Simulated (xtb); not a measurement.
# CH6BInSi (SMILES [InH2][CH]1B[SiH2]1): levels of theory compared

Wanted: a comparison of 3 runs (GFN2-xTB, GFN0-xTB, GFN1-xTB) of CH6BInSi. 

The calculation is run with xtb 6.7.1.

### Step 1. The system as given

CH6BInSi: 10 atoms, total charge 0, spin state singlet. SMILES: `[InH2][CH]1B[SiH2]1`. The In1–C2 distance was set to 2.852 Å, away from the relaxed value.

Bond lengths: C2–B3 1.497 Å, B3–Si4 1.905 Å, In1–H5 1.759 Å, In1–H6 1.743 Å, C2–H7 1.092 Å, B3–H8 1.166 Å, Si4–H9 1.484 Å, Si4–H10 1.478 Å. Angles: C2–B3–Si4 71.6°, C2–B3–H8 133.2°, Si4–B3–H8 143.2°, B3–C2–H7 124.3°, B3–Si4–H9 130.9°, B3–Si4–H10 122.2°, H9–Si4–H10 106.6°, H5–In1–H6 113.6°. A long bond or contact: C2–Si4 2.018 Å.

### Step 2. Energy and forces at GFN2-xTB (run 1)

Input file start.xyz:

```xyz
10

In    -1.89965400     1.31411600    -0.76129100
C      0.16710000    -0.64132000    -0.56602000
B      0.39604000    -1.55192000     0.60051000
Si     1.14136000     0.15179000     1.01285000
H     -2.64492400     1.62752600    -2.32313100
H     -2.65396400     2.17053600     0.55577900
H      0.41592000    -0.89172000    -1.59921000
H      0.58048000    -2.69923000     0.69382000
H      0.50040000     1.40739000     1.47501000
H      2.56648000     0.46654000     0.77651000
```

The run is started by

```
$ xtb start.xyz --grad --chrg 0 -u 0 --gfn 2 > xtb.out
```

Output:

```text
* xtb version 6.7.1
[...]
          :  # basis functions                  34          :
[...]
          :  # electrons                        20          :
[...]
          :  Hamiltonian                  GFN2-xTB          :
[...]
          :  net charge                          0          :
          :  unpaired electrons                  0          :
[...]
   *** convergence criteria satisfied after 19 iterations ***
[...]
         ::                     SUMMARY                     ::
         :::::::::::::::::::::::::::::::::::::::::::::::::::::
         :: total energy              -9.210798846608 Eh    ::
         :: gradient norm              0.051384541348 Eh/a0 ::
         :: HOMO-LUMO gap              0.716214806457 eV    ::
         ::.................................................::
         :: SCC energy                -9.299593603792 Eh    ::
         :: -> isotropic ES            0.034090156640 Eh    ::
         :: -> anisotropic ES          0.003564690566 Eh    ::
         :: -> anisotropic XC          0.001837899706 Eh    ::
         :: -> dispersion             -0.006308835213 Eh    ::
         :: repulsion energy           0.088794757184 Eh    ::
         :: add. restraining           0.000000000000 Eh    ::
         :: total charge              -0.000000000000 e     ::
         :::::::::::::::::::::::::::::::::::::::::::::::::::::
[...]
        10        2.0000           -0.3229088              -8.7868 (HOMO)
        11        0.0000           -0.2965884              -8.0706 (LUMO)
[...]
     #   Z          covCN         q      C6AA      α(0)
     1  49 In       2.053     0.181   359.754    41.648
     2   6 C        2.921    -0.228    34.107     9.577
     3   5 B        2.794     0.125    19.400     7.362
     4  14 Si       3.635     0.379   100.716    19.250
     5   1 H        0.892    -0.082     4.974     3.490
     6   1 H        0.896    -0.095     5.394     3.634
     7   1 H        0.924     0.026     2.645     2.543
     8   1 H        0.940    -0.084     5.015     3.501
     9   1 H        0.912    -0.105     5.748     3.750
    10   1 H        0.914    -0.118     6.244     3.908
[...]
molecular dipole:
                 x           y           z       tot (Debye)
 q only:        0.328      -0.173       0.455
   full:        0.103       0.110       0.077       0.431
molecular quadrupole (traceless):
[...]
          | TOTAL ENERGY               -9.210798846608 Eh   |
          | GRADIENT NORM               0.051384541348 Eh/α |
          | HOMO-LUMO GAP               0.716214806457 eV   |
           -------------------------------------------------
[...]
```

Standard error:

```text
normal termination of xtb
```

It took 0.051 s on 1 thread of Intel Xeon Platinum 8259CL at 2.50GHz (Skylake/Cascade Lake), shared host.

### Step 3. Energy and forces at GFN0-xTB (run 2)

Input file .CHRG:

```
0
```

Input file .UHF:

```
0
```

Input file in.coord:

```
$coord angs
    -1.8996540     1.3141160    -0.7612910  In
     0.1671000    -0.6413200    -0.5660200  C
     0.3960400    -1.5519200     0.6005100  B
     1.1413600     0.1517900     1.0128500  Si
    -2.6449240     1.6275260    -2.3231310  H
    -2.6539640     2.1705360     0.5557790  H
     0.4159200    -0.8917200    -1.5992100  H
     0.5804800    -2.6992300     0.6938200  H
     0.5004000     1.4073900     1.4750100  H
     2.5664800     0.4665400     0.7765100  H
$end
```

The run is started by

```
$ xtb in.coord --gfn 0 --grad --json --parallel 1 > out.txt
```

Output:

```text
* xtb version 6.7.1
[...]
          :  # basis functions                  40          :
[...]
          :  # electrons                        20          :
[...]
 Zeroth order Hamiltonian       ...        0 min,  0.000 sec ( 10.275%)
[...]
         ::                     SUMMARY                     ::
         :::::::::::::::::::::::::::::::::::::::::::::::::::::
         :: total energy              -9.750623740651 Eh    ::
         :: gradient norm              0.034910194447 Eh/a0 ::
         :: HOMO-LUMO gap              0.506081689661 eV    ::
         ::.................................................::
         :: H0 energy                 -9.781884477960 Eh    ::
         :: repulsion energy           0.106038757589 Eh    ::
         :: electrostat energy        -0.060338367028 Eh    ::
         :: -> Gsolv                   0.000000000000 Eh    ::
         ::    -> Gsasa                0.000000000000 Eh    ::
         ::    -> Gshift               0.000000000000 Eh    ::
         :: dispersion energy         -0.002437931974 Eh    ::
         :: short-range corr.         -0.012001721278 Eh    ::
         :: add. restraining           0.000000000000 Eh    ::
         :: total charge              -0.000000000000 e     ::
         :::::::::::::::::::::::::::::::::::::::::::::::::::::
[...]
        10        1.9999           -0.3584025              -9.7526 (HOMO)
        11        0.0001           -0.3398044              -9.2465 (LUMO)
[...]
     #   Z          covCN         q      C6AA      α(0)
     1  49 In       2.053     0.275   384.772    42.474
     2   6 C        2.921    -0.388    41.448    10.524
     3   5 B        2.794    -0.150    41.327    10.479
     4  14 Si       3.635     0.468   138.866    21.815
     5   1 H        0.892    -0.074     4.739     3.407
     6   1 H        0.896    -0.075     4.760     3.414
     7   1 H        0.924     0.135     1.499     1.915
     8   1 H        0.940     0.060     2.201     2.320
     9   1 H        0.912    -0.130     6.735     4.059
    10   1 H        0.914    -0.122     6.390     3.954
[...]
          | TOTAL ENERGY               -9.750623740651 Eh   |
          | GRADIENT NORM               0.034910194447 Eh/α |
          | HOMO-LUMO GAP               0.506081689661 eV   |
           -------------------------------------------------
[...]
```

Standard error:

```text
normal termination of xtb
```

Run time: 0.046 s. Hardware: 1 thread of Intel Xeon Platinum 8259CL at 2.50GHz (Skylake/Cascade Lake), shared host.

### Step 4. Energy and gradient at GFN1-xTB (run 3)

Input file xcontrol:

```
$chrg 0
$spin 0
$end
```

Input file coord:

```
$coord
     -3.589825791550      2.483319335989     -1.438631491142  in
      0.315773235425     -1.211919158245     -1.069622781061  c
      0.748407134397     -2.932703767329      1.134799435099  b
      2.156857809603      0.286841528457      1.914009105327  si
     -4.998181980450      3.075578400708     -4.390081341628  h
     -5.015265104616      4.101718583641      1.050270095818  h
      0.785974889754     -1.685106579851     -3.022068915763  h
      1.096948220823     -5.100805447374      1.311129779788  h
      0.945618952763      2.659581650537      2.787364931084  h
      4.849944304330      0.881632826183      1.467391233033  h
$end
```

The run is started by

```
$ xtb coord -I xcontrol --gfn 1 --grad --json -P 1 > run.log
```

Output:

```text
* xtb version 6.7.1
[...]
          :  # basis functions                  40          :
[...]
          :  # electrons                        20          :
[...]
          :  Hamiltonian                  GFN1-xTB          :
[...]
          :  net charge                          0          :
          :  unpaired electrons                  0          :
[...]
   *** convergence criteria satisfied after 10 iterations ***
[...]
         ::                     SUMMARY                     ::
         :::::::::::::::::::::::::::::::::::::::::::::::::::::
         :: total energy              -9.982508100884 Eh    ::
         :: gradient norm              0.057074372470 Eh/a0 ::
         :: HOMO-LUMO gap              1.713666153326 eV    ::
         ::.................................................::
         :: SCC energy               -10.082407107399 Eh    ::
         :: -> electrostatic           0.009114723783 Eh    ::
         :: repulsion energy           0.103276063078 Eh    ::
         :: dispersion energy         -0.003377056564 Eh    ::
         :: halogen bond corr.         0.000000000000 Eh    ::
         :: add. restraining           0.000000000000 Eh    ::
         :: total charge               0.000000000000 e     ::
         :::::::::::::::::::::::::::::::::::::::::::::::::::::
[...]
        10        2.0000           -0.3490968              -9.4994 (HOMO)
        11                         -0.2861207              -7.7857 (LUMO)
[...]
     #   Z sym  total        # sym  WBO       # sym  WBO       # sym  WBO
 ---------------------------------------------------------------------------
     1  49 in   2.141 --     6 h    0.699     5 h    0.697     2 c    0.478
                             4 si   0.124
     2   6 c    3.949 --     3 b    1.280     4 si   1.003     7 h    0.943
                             1 in   0.478     6 h    0.102
     3   5 b    3.500 --     2 c    1.280     4 si   1.131     8 h    0.906
     4  14 si   4.194 --     3 b    1.131     2 c    1.003    10 h    0.921
                             9 h    0.900     1 in   0.124
     5   1 h    1.003 --     1 in   0.697     6 h    0.170
     6   1 h    1.004 --     1 in   0.699     5 h    0.170     2 c    0.102
     7   1 h    1.006 --     2 c    0.943
     8   1 h    0.990 --     3 b    0.906
     9   1 h    0.995 --     4 si   0.900
    10   1 h    0.996 --     4 si   0.921
[...]
          | TOTAL ENERGY               -9.982508100884 Eh   |
          | GRADIENT NORM               0.057074372470 Eh/α |
          | HOMO-LUMO GAP               1.713666153326 eV   |
           -------------------------------------------------
[...]
```

Standard error:

```text
normal termination of xtb
```

Run time: 0.08 s. Hardware: 1 thread of Intel Xeon Platinum 8259CL at 2.50GHz (Skylake/Cascade Lake), shared host.

### Step 5. All runs side by side

```tsv
run	level	energy (Eh)	dipole moment (D)	HOMO energy (eV)	LUMO energy (eV)	wall time
1	GFN2-xTB	-9.210799	0.43	-8.79	-8.07	0.051 s
2	GFN0-xTB	-9.750624	2.87	-9.75	-9.25	0.046 s
3	GFN1-xTB	-9.982508	3.97	-9.50	-7.79	0.08 s
```

### Step 6. Results

```
                       quantity         value
            run 3: total energy   -9.98251 Eh
           run 3: dipole moment        3.97 D
             run 3: HOMO energy      -9.50 eV
             run 3: LUMO energy      -7.79 eV
           run 3: HOMO–LUMO gap       1.71 eV
       run 3: dispersion energy  -8.87 kJ/mol
run 3: largest force on an atom    1.830 eV/Å
```

**Reading.** The dipole moment runs from 0.43 D (GFN2-xTB) to 3.97 D (GFN1-xTB). The HOMO–LUMO gap runs from 0.51 eV (GFN0-xTB) to 1.71 eV (GFN1-xTB). All runs together took 0.18 s, the longest 0.08 s.
